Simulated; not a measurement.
# Ir3Ru2: properties of a relaxed candidate

The task, for Ir3Ru2: see whether it has a gap, which orbitals make up the states near it and how charge is shared, tighten the relaxation and compute its phonons.

Method: DFT PBE, scalar-relativistic, plane waves, PAW.

1 further run of the same task is left out (set aside as unsound or not needed). Runs told in other sessions of the task aren't counted.

## (1) The system as given

The structure is hexagonal, space group P-6m2 (No. 187). Conventional cell: a = 2.739 Å, b = 2.739 Å, c = 21.902 Å, α = 90.00°, β = 90.00°, γ = 120.00°. Ru (site symmetry 3m) has 9 Ru at 2.63 to 2.74 Å and 3 Ir at 2.71 Å in its first shell of neighbours. Ru (site symmetry 3m) has 9 Ru at 2.63 to 2.74 Å and 3 Ir at 2.68 Å in its first shell of neighbours. Around Ir (site symmetry 3m) lie 3 Ru at 2.68 Å and 9 Ir at 2.74 to 2.75 Å. Around Ir (site symmetry -6m2) lie 12 Ir at 2.74 Å. Around Ir (site symmetry -6m2) lie 6 Ru at 2.71 Å and 6 Ir at 2.74 Å. Ir (site symmetry 3m) is surrounded by 12 Ir at 2.74 to 2.75 Å.

As a file:

```cif
data_structure
_symmetry_space_group_name_H-M 'P-6m2'
_symmetry_Int_Tables_number 187
_cell_length_a 2.7393
_cell_length_b 2.7393
_cell_length_c 21.9020
_cell_angle_alpha 90.000
_cell_angle_beta 90.000
_cell_angle_gamma 120.000
_cell_volume 142.33
loop_
_atom_site_label
_atom_site_type_symbol
_atom_site_symmetry_multiplicity
_atom_site_Wyckoff_symbol
_atom_site_fract_x
_atom_site_fract_y
_atom_site_fract_z
_atom_site_occupancy
Ru1 Ru 2 h 0.33333 0.66667 0.89950 1
Ru2 Ru 2 i 0.66667 0.33333 0.19626 1
Ir1 Ir 2 h 0.33333 0.66667 0.29533 1
Ir2 Ir 1 d 0.33333 0.66667 0.50000 1
Ir3 Ir 1 e 0.66667 0.33333 0.00000 1
Ir4 Ir 2 i 0.66667 0.33333 0.39797 1
```

The cell was relaxed beforehand at this level, from a generated guess; it needn't be the stable form of this composition. At a tolerance of 0.05 Å it has space group P-6m2 (No. 187); it has 14.23 Å³/atom, an uncorrected energy of +0.01 eV/atom over the elements.

## (2) Electronic structure at the relaxed geometry

Contents of input.yaml:

```yaml
crystal:
  lattice:
    - [2.739305653, 0.0, 0.0]
    - [-1.3696528265, 2.3723082842, 0.0]
    - [0.0, 0.0, 21.9020271292]
  atoms:
    - { symbol: Ru, position: [0.3333333333, 0.6666666667, 0.8994970725] }
    - { symbol: Ru, position: [0.3333333333, 0.6666666667, 0.1005029275] }
    - { symbol: Ru, position: [0.6666666667, 0.3333333333, 0.1962643418] }
    - { symbol: Ru, position: [0.6666666667, 0.3333333333, 0.8037356582] }
    - { symbol: Ir, position: [0.3333333333, 0.6666666667, 0.2953310867] }
    - { symbol: Ir, position: [0.3333333333, 0.6666666667, 0.5] }
    - { symbol: Ir, position: [0.3333333333, 0.6666666667, 0.7046689133] }
    - { symbol: Ir, position: [0.6666666667, 0.3333333333, 0.0] }
    - { symbol: Ir, position: [0.6666666667, 0.3333333333, 0.397969527] }
    - { symbol: Ir, position: [0.6666666667, 0.3333333333, 0.602030473] }
basis:
  ecutwfc: 420
kpoints:
  mp_grid: { grid: [18, 18, 2] }
  band_path:
    path:
      - [[0.0, 0.0, 0.0], [0.5, 0.0, 0.0], [0.33333333, 0.33333333, 0.0], [0.0, 0.0, 0.0], [0.0, 0.0, 0.5], [0.5, 0.0, 0.5], [0.33333333, 0.33333333, 0.5], [0.0, 0.0, 0.5]]
      - [[0.5, 0.0, 0.5], [0.5, 0.0, 0.0]]
      - [[0.33333333, 0.33333333, 0.5], [0.33333333, 0.33333333, 0.0]]
    npoints: 14
hamiltonian:
  xc: pbe
scf:
  occupations: { method: gaussian, width: 0.1 }
  n_extra_bands: 25
output:
  forces: true
  stress: true
  eigenvalues: true
  populations: true
  dos: { projected: true, de: 0.02, nscf_kmesh: { grid: [22, 22, 3] } }
  bader: true
```

Command:

```bash
dft run input.yaml --threads 4 --pin off --max-ram 8192MiB --backend cpu --events-out ev --progress --plain --runs-dir out
```

What it wrote:

```text
Warning: RAYON_NUM_THREADS=4 ignored (pool sized by the plan → 4); use --threads N
scf.n_extra_bands = 25 over 83 filled bands (N_el = 166.0): the run solves 108 bands
Engine: dft, aarch64-unknown-linux-gnu
Pseudopotentials: kind: paw
Pseudopotential: Ru, paw, valence charge 16, recommended cutoff 420 eV (normal), Ru.paw
Pseudopotential: Ir, paw, valence charge 17, recommended cutoff 420 eV (normal), Ir.paw
Functional definition: PBE
  parameter kappa = 0.804
  parameter beta = 0.06672455060314922
  exchange = pbe_x(kappa = kappa, mu = beta*pi^2/3)
  correlation = pbe_c(beta = beta)
Crystal: 10 atoms, lattice volume = 142.330 Å³
Basis set: ecut = 420 eV, 2791 PW (Γ), exchange–correlation on 40×40×300 points (8 copies of the dense FFT grid, shifted against one another)
Bands: 108, of which v1, the nominal top of the filled ones, is band 83 counted from 1 (82 counted from 0)
Symmetry: 12 space group operations
Space group: P-6m2 (ITA 187), of the structure as read, at distance tolerance 5.2e-5 Å
k-points: 74 of 648 (time reversal used)
Non-local potential: Ru, projectors of the file, l = 0: 3, l = 1: 2, l = 2: 2, l = 3: 1
Non-local potential: Ir, projectors of the file, l = 0: 3, l = 1: 2, l = 2: 2, l = 3: 1
PAW form: soft (Blöchl's): semilocal exchange-correlation on the pseudo side does not see the compensation charge
PAW one-centre angular grid: Ru, 590 points (default); XC on 64 Gauss nodes
PAW one-centre angular grid: Ir, 590 points (default); XC on 64 Gauss nodes
Initial density: superposition of atomic densities (neutral atoms: chi_scale 0, normalization atom), corrected by the library's trained network
Initial wavefunctions: pseudopotential atomic-orbital guess
Functional: x = pbe(κ = 0.804, μ = 0.2195149727645171), c = pbe(β = 0.06672455060314922)
SCF iter   1: F=—  HF=-95126.574555 eV  |F-HF|=—  |Δ(HF+E_count)|=         —  Δρ=9.08e-3  dr2=7.76e-1  ethr=1.77e-3  ⟨swp⟩=5.1  Hψ=25915  notcnv=0  defer=384
preconditioner: auto → Kerker (q_TF=auto, 2.799 Å⁻¹)  [metal: Δε(μ)=0.019 eV  Ē_g=8.606 eV  σ=0.100 eV  W_gap=0.11  n_scr=60 (ndim 8)  ℏωp=28.9 eV  f_vac=0.000  D(μ)=10.59/eV (n_scr^D=126)]
SCF iter   2: F=—  HF=-95126.587911 eV  |F-HF|=—  |Δ(HF+E_count)|=   1.34e-2  Δρ=5.27e-3  dr2=2.98e-1  ethr=4.67e-4  ⟨swp⟩=1.0  Hψ=9250  notcnv=0  defer=428
SCF iter   3: F=—  HF=-95126.591496 eV  |F-HF|=—  |Δ(HF+E_count)|=   3.58e-3  Δρ=6.00e-4  dr2=5.63e-3  ethr=1.79e-4  ⟨swp⟩=1.0  Hψ=6942  notcnv=0  defer=428
SCF iter   4: F=—  HF=-95126.591319 eV  |F-HF|=—  |Δ(HF+E_count)|=   1.77e-4  Δρ=2.07e-4  dr2=1.54e-3  ethr=3.39e-6  ⟨swp⟩=1.0  Hψ=6943  notcnv=0  defer=428
SCF iter   5: F=—  HF=-95126.591298 eV  |F-HF|=—  |Δ(HF+E_count)|=   2.03e-5  Δρ=9.49e-5  dr2=1.04e-5  ethr=9.28e-7  ⟨swp⟩=1.0  Hψ=6942  notcnv=0  defer=428
SCF iter   6: F=—  HF=-95126.591308 eV  |F-HF|=—  |Δ(HF+E_count)|=   9.22e-6  Δρ=2.34e-5  dr2=1.31e-5  ethr=6.28e-9  ⟨swp⟩=2.0  Hψ=12826  notcnv=0  defer=429
SCF iter   7: F=—  HF=-95126.591307 eV  |F-HF|=—  |Δ(HF+E_count)|=   7.49e-8  Δρ=4.38e-6  dr2=3.96e-7  ethr=6.28e-9  ⟨swp⟩=1.0  Hψ=6963  notcnv=0  defer=429
SCF iter   8: F=-95126.591307 eV  HF=-95126.591307 eV  |F-HF|=4.92e-8  |Δ(HF+E_count)|=   8.96e-9  Δρ=1.20e-6  dr2=5.02e-8  ethr=6.02e-11  ⟨swp⟩=9.0  Hψ=29940  notcnv=0
SCF 1 converged in 8 iterations: F = -95126.591307 eV  dr2 = 5.02e-8
NSCF: frozen V_eff on 129 k-points
NSCF: frozen V_eff on 104 k-points
SCF converged after 8 iterations
Free energy (F): -95126.591307 eV
Harris-Foulkes:  -95126.591307 eV  (|F-HF|=4.92e-8)
Internal energy: -95126.539489 eV  (E = F + TS)
E sigma→0 (E₀):  -95126.565398 eV
Entropy (-TS):   -0.051818 eV (-5.182 meV/atom)
Fermi energy:    24.364107 eV
--- Per-component energies (eV) ---
  E_band       = -807.285393
  E_kinetic    = 5788.757441
  E_local      = -11673.655844  (includes V_loc(G=0)·N_el)
  E_nonlocal   = 1807.078832
  E_hartree    = 4151.415669
  E_xc         = -2368.664036
  E_vxc        = -2755.721748  (∫ρ·V_xc dr)
  E_paw        = -69182.507031  (= ΣΔE_a)
  E_vpaw       = -2276.576869  (= ΣTr[D̂ρ^β])
  E_aug_tail   = -0.000360  (compensation charges beyond the density's cutoff)
  E_ewald      = -23648.964161
  E_smearing   = -0.051818  (= −TS)
  E_closure    = -0.000000  (closes the sum)
  Σ components = -95126.591307   (vs F -95126.591307, Δ=0.00e0)
--- Forces (eV/Å), atoms counted from 1 ---
  atom   1  Ru    -0.00000000    -0.00000000     0.00003722
  atom   2  Ru     0.00000000    -0.00000000    -0.00003722
  atom   3  Ru     0.00000000     0.00000000     0.00108115
  atom   4  Ru     0.00000000     0.00000000    -0.00108115
  atom   5  Ir    -0.00000000    -0.00000000    -0.00118722
  atom   6  Ir     0.00000000    -0.00000000     0.00000000
  atom   7  Ir    -0.00000000    -0.00000000     0.00118722
  atom   8  Ir     0.00000000     0.00000000    -0.00000000
  atom   9  Ir     0.00000000     0.00000000     0.00080844
  atom  10  Ir     0.00000000     0.00000000    -0.00080844
  max |Σ_I F_I| component: 4.63e-17 eV/Å
--- Stress (GPa, compression-positive) ---
        0.004732       0.000000      -0.000000
       -0.000000       0.004732      -0.000000
       -0.000000      -0.000000      -0.007399
  P = ⅓ Tr σ = 0.0007 GPa (0.007 kbar)
--- Band table (eV; the first three rows and the last of 74) ---
  k-point 0: bands = ["-68.5032", "-68.4967", "-68.4906", "-68.4529", "-68.4441", "-68.4033", "-48.9214", "-48.9213", "-48.7901", "-48.7899", "-25.6932", "-25.5605", "-25.4102", "-25.2987", "-25.2107", "-25.1067", "-25.1067", "-25.0907", "-25.0907", "-25.0745", "-25.0744", "-25.0744", "-25.0358", "-25.0358", "-25.0164", "-25.0164", "-24.9937", "-24.9937", "-19.2064", "-19.1971", "-18.6017", "-18.5899", "-18.5131", "-18.5131", "-18.5130", "-18.5130", "-18.3970", "-18.3970", "-18.3967", "-18.3967", "13.6858", "14.4136", "15.0298", "15.4316", "16.1376", "16.4229", "17.3385", "17.4672", "17.9272", "18.1957", "20.1920", "20.2748", "20.5031", "20.5411", "20.5411", "20.5676", "20.5676", "20.6478", "20.6478", "20.8323", "20.8323", "20.8388", "20.8388", "20.9577", "21.0689", "21.1287", "21.1287", "21.3184", "21.3184", "21.5086", "21.5086", "21.5619", "21.6794", "21.8070", "21.8070", "22.0125", "22.0125", "22.2965", "22.2965", "22.8216", "22.8353", "22.8353", "22.8763", "22.8763", "23.3129", "23.7405", "23.7405", "23.8386", "23.8386", "24.5232", "24.5232", "24.5315", "24.5315", "24.6252", "24.7734", "24.7734", "25.1399", "25.1399", "25.1655", "25.1655", "32.0712", "34.4546", "34.6057", "37.3963", "37.4711", "37.8181", "37.9602", "37.9637"]
  k-point 1: bands = ["-68.5032", "-68.4967", "-68.4906", "-68.4529", "-68.4441", "-68.4033", "-48.9214", "-48.9213", "-48.7901", "-48.7899", "-25.6932", "-25.5605", "-25.4102", "-25.2987", "-25.2107", "-25.1067", "-25.1067", "-25.0907", "-25.0907", "-25.0745", "-25.0744", "-25.0744", "-25.0358", "-25.0358", "-25.0164", "-25.0164", "-24.9937", "-24.9937", "-19.2064", "-19.1971", "-18.6017", "-18.5899", "-18.5131", "-18.5131", "-18.5130", "-18.5130", "-18.3970", "-18.3970", "-18.3967", "-18.3967", "13.6869", "14.4016", "15.0948", "15.3558", "16.1648", "16.4192", "17.3488", "17.4596", "17.9286", "18.1902", "20.1970", "20.2818", "20.4901", "20.5385", "20.5385", "20.5681", "20.5681", "20.6589", "20.6589", "20.7226", "20.7819", "20.7819", "20.8864", "20.8864", "21.1177", "21.1177", "21.3399", "21.3399", "21.3985", "21.4793", "21.4793", "21.5359", "21.8185", "21.8185", "21.9617", "22.0093", "22.0093", "22.1539", "22.3836", "22.3836", "22.5575", "22.5575", "23.2978", "23.2978", "23.3268", "23.3268", "23.8016", "24.1857", "24.1857", "24.2511", "24.2511", "24.4477", "24.6472", "24.6472", "24.7718", "24.7718", "25.1381", "25.1381", "25.1654", "25.1654", "32.2231", "33.6166", "35.8993", "36.5927", "37.5092", "37.5278", "38.0154", "38.0184"]
  k-point 2: bands = ["-68.5018", "-68.4954", "-68.4894", "-68.4518", "-68.4432", "-68.4022", "-48.9180", "-48.9179", "-48.7881", "-48.7878", "-25.6873", "-25.5571", "-25.4101", "-25.2963", "-25.2155", "-25.1229", "-25.1118", "-25.1084", "-25.0953", "-25.0871", "-25.0802", "-25.0785", "-25.0456", "-25.0393", "-25.0323", "-25.0194", "-25.0108", "-24.9978", "-19.2008", "-19.1921", "-18.6152", "-18.6048", "-18.5209", "-18.5198", "-18.5189", "-18.5188", "-18.4158", "-18.4157", "-18.4007", "-18.4004", "13.8038", "14.5283", "15.1471", "15.5453", "16.2536", "16.5343", "17.4358", "17.5712", "18.0112", "18.2887", "20.1312", "20.1848", "20.3359", "20.4497", "20.5988", "20.6141", "20.6240", "20.6304", "20.6511", "20.7039", "20.7364", "20.8299", "20.9212", "20.9225", "21.0392", "21.1065", "21.2157", "21.3099", "21.3807", "21.4847", "21.5108", "21.5839", "21.6874", "21.7102", "21.8759", "21.9682", "22.0867", "22.1839", "22.2299", "22.5716", "22.7827", "22.7959", "22.8320", "22.8660", "23.0495", "23.6743", "23.7203", "23.8137", "23.8629", "23.8843", "24.5340", "24.5353", "24.6952", "24.7095", "24.7951", "25.1626", "25.2022", "25.2348", "25.5238", "26.0901", "32.0656", "34.4612", "34.6089", "37.5226", "37.6367", "37.9681", "38.0945", "38.1098"]
  k-point 73: bands = ["-68.4483", "-68.4483", "-68.4449", "-68.4143", "-68.4143", "-68.3598", "-48.7862", "-48.7862", "-48.7207", "-48.7207", "-25.5653", "-25.5637", "-25.5346", "-25.5060", "-25.4978", "-25.4923", "-25.4616", "-25.4573", "-25.3941", "-25.3822", "-25.3765", "-25.3531", "-25.3233", "-25.2641", "-25.2376", "-25.2089", "-25.1959", "-25.1716", "-19.0610", "-19.0591", "-19.0508", "-19.0468", "-19.0181", "-19.0174", "-18.8040", "-18.8026", "-18.6734", "-18.6702", "-18.6468", "-18.6420", "17.9568", "18.2905", "18.3945", "18.4147", "18.6120", "18.7046", "18.7500", "18.8040", "18.8398", "19.1342", "19.2365", "19.2411", "19.3371", "19.3818", "19.4006", "19.4087", "19.5150", "19.7758", "20.1341", "20.2314", "20.2885", "20.3228", "20.3265", "20.8136", "20.8152", "21.0399", "21.0413", "21.0624", "21.0965", "21.3543", "21.9528", "21.9559", "22.2636", "22.4866", "22.8884", "22.9668", "23.3547", "23.6089", "24.4175", "24.4493", "24.6107", "24.7022", "24.7086", "24.7544", "24.8747", "25.0808", "25.1128", "25.1518", "25.1684", "25.2461", "29.0102", "29.1309", "29.6189", "29.7657", "30.1093", "30.6082", "30.7388", "30.9902", "31.1377", "31.2176", "31.7963", "31.8844", "32.4285", "32.5825", "33.1880", "33.3712", "34.3116", "34.3217"]
--- Löwdin populations: 10 sites ---
  site symbol       q [e]
     0     Ru     15.9495
     1     Ru     15.9495
     2     Ru     15.9383
     3     Ru     15.9383
     4     Ir     16.7533
     5     Ir     16.7974
     6     Ir     16.7533
     7     Ir     16.7234
     8     Ir     16.8082
     9     Ir     16.8082
  spilling = 0.009522 (of n_electrons = 166.000000)
--- Bader charges: 10 sites ---
  site symbol  charge [e]  shift [e]
     0     Ru      0.1022     0.0001
     1     Ru      0.1022     0.0001
     2     Ru      0.1211     0.0002
     3     Ru      0.1211     0.0002
     4     Ir     -0.1042     0.0002
     5     Ir      0.0013     0.0000
     6     Ir     -0.1042     0.0002
     7     Ir     -0.2128     0.0002
     8     Ir     -0.0134     0.0000
     9     Ir     -0.0133     0.0000
  estimated error of the sums over rays = 4.4e-4 e
```

It took 2 min on 4 threads of Arm Neoverse V2, shared host; peak memory 1.6 GiB.

Per atom:

```csv
atom,Löwdin electrons,Bader charge (e),Bader volume (Å³)
Ru1,15.95,+0.10,13.5
Ru2,15.95,+0.10,13.5
Ru3,15.94,+0.12,13.4
Ru4,15.94,+0.12,13.4
Ir5,16.75,-0.10,14.8
Ir6,16.80,+0.00,14.5
Ir7,16.75,-0.10,14.8
Ir8,16.72,-0.21,15.2
Ir9,16.81,-0.01,14.6
Ir10,16.81,-0.01,14.6
```

The Löwdin counts miss 1.58 of the 166 electrons, which the atomic orbitals do not span, so they are no charges.


| point | band 76 | band 77 | band 78 | band 79 | band 80 | band 81 | band 82 | band 83 |
| --- | --- | --- | --- | --- | --- | --- | --- | --- |
| Γ | -2.35 | -2.35 | -2.07 | -2.07 | -1.54 | -1.53 | -1.53 | -1.49 |
| M | 0.32 | 0.56 | 0.57 | 0.64 | 0.83 | 0.90 | 0.95 | 1.04 |
| K | -1.36 | -1.28 | -0.36 | 0.05 | 0.05 | 0.09 | 0.25 | 0.34 |
| Γ | -2.35 | -2.35 | -2.07 | -2.07 | -1.54 | -1.53 | -1.53 | -1.49 |
| A | -2.35 | -2.35 | -2.21 | -1.98 | -1.98 | -1.81 | -1.81 | -1.07 |
| L | -0.10 | 0.32 | 0.41 | 0.76 | 0.83 | 0.90 | 0.95 | 1.04 |
| H | -1.40 | -1.01 | -0.76 | 0.05 | 0.09 | 0.25 | 0.34 | 0.34 |
| A | -2.35 | -2.35 | -2.21 | -1.98 | -1.98 | -1.81 | -1.81 | -1.07 |
| L | -0.10 | 0.32 | 0.41 | 0.76 | 0.83 | 0.90 | 0.95 | 1.04 |
| M | 0.32 | 0.56 | 0.57 | 0.64 | 0.83 | 0.90 | 0.95 | 1.04 |
| H | -1.40 | -1.01 | -0.76 | 0.05 | 0.09 | 0.25 | 0.34 | 0.34 |
| K | -1.36 | -1.28 | -0.36 | 0.05 | 0.05 | 0.09 | 0.25 | 0.34 |

Counts of states by energy window (eV from the Fermi level), total and by projection:

```csv
from,to,total,Ru 5s,Ru 4d,Ir 6s,Ir 5d
-8,-7,4.07,0.19,0.21,1.42,2.18
-7,-6,8.66,0.61,1.50,0.94,5.48
-6,-5,12.01,0.71,3.70,0.42,6.98
-5,-4,12.46,0.38,4.83,0.32,6.68
-4,-3,14.06,0.27,4.55,0.41,8.51
-3,-2,14.64,0.30,6.30,0.36,7.23
-2,-1,10.05,0.25,4.40,0.22,4.79
-1,0,8.40,0.12,3.02,0.15,4.87
0,1,13.66,0.15,5.31,0.24,7.78
1,2,7.82,0.27,4.33,0.40,2.59
2,3,2.77,0.38,0.59,0.55,0.76
3,4,2.56,0.40,0.34,0.60,0.51
4,5,2.41,0.33,0.19,0.69,0.33
5,6,2.28,0.34,0.14,0.58,0.19
```

A further 82 or so states lie below the table's range.

(Part 1 of 3 ends here.)
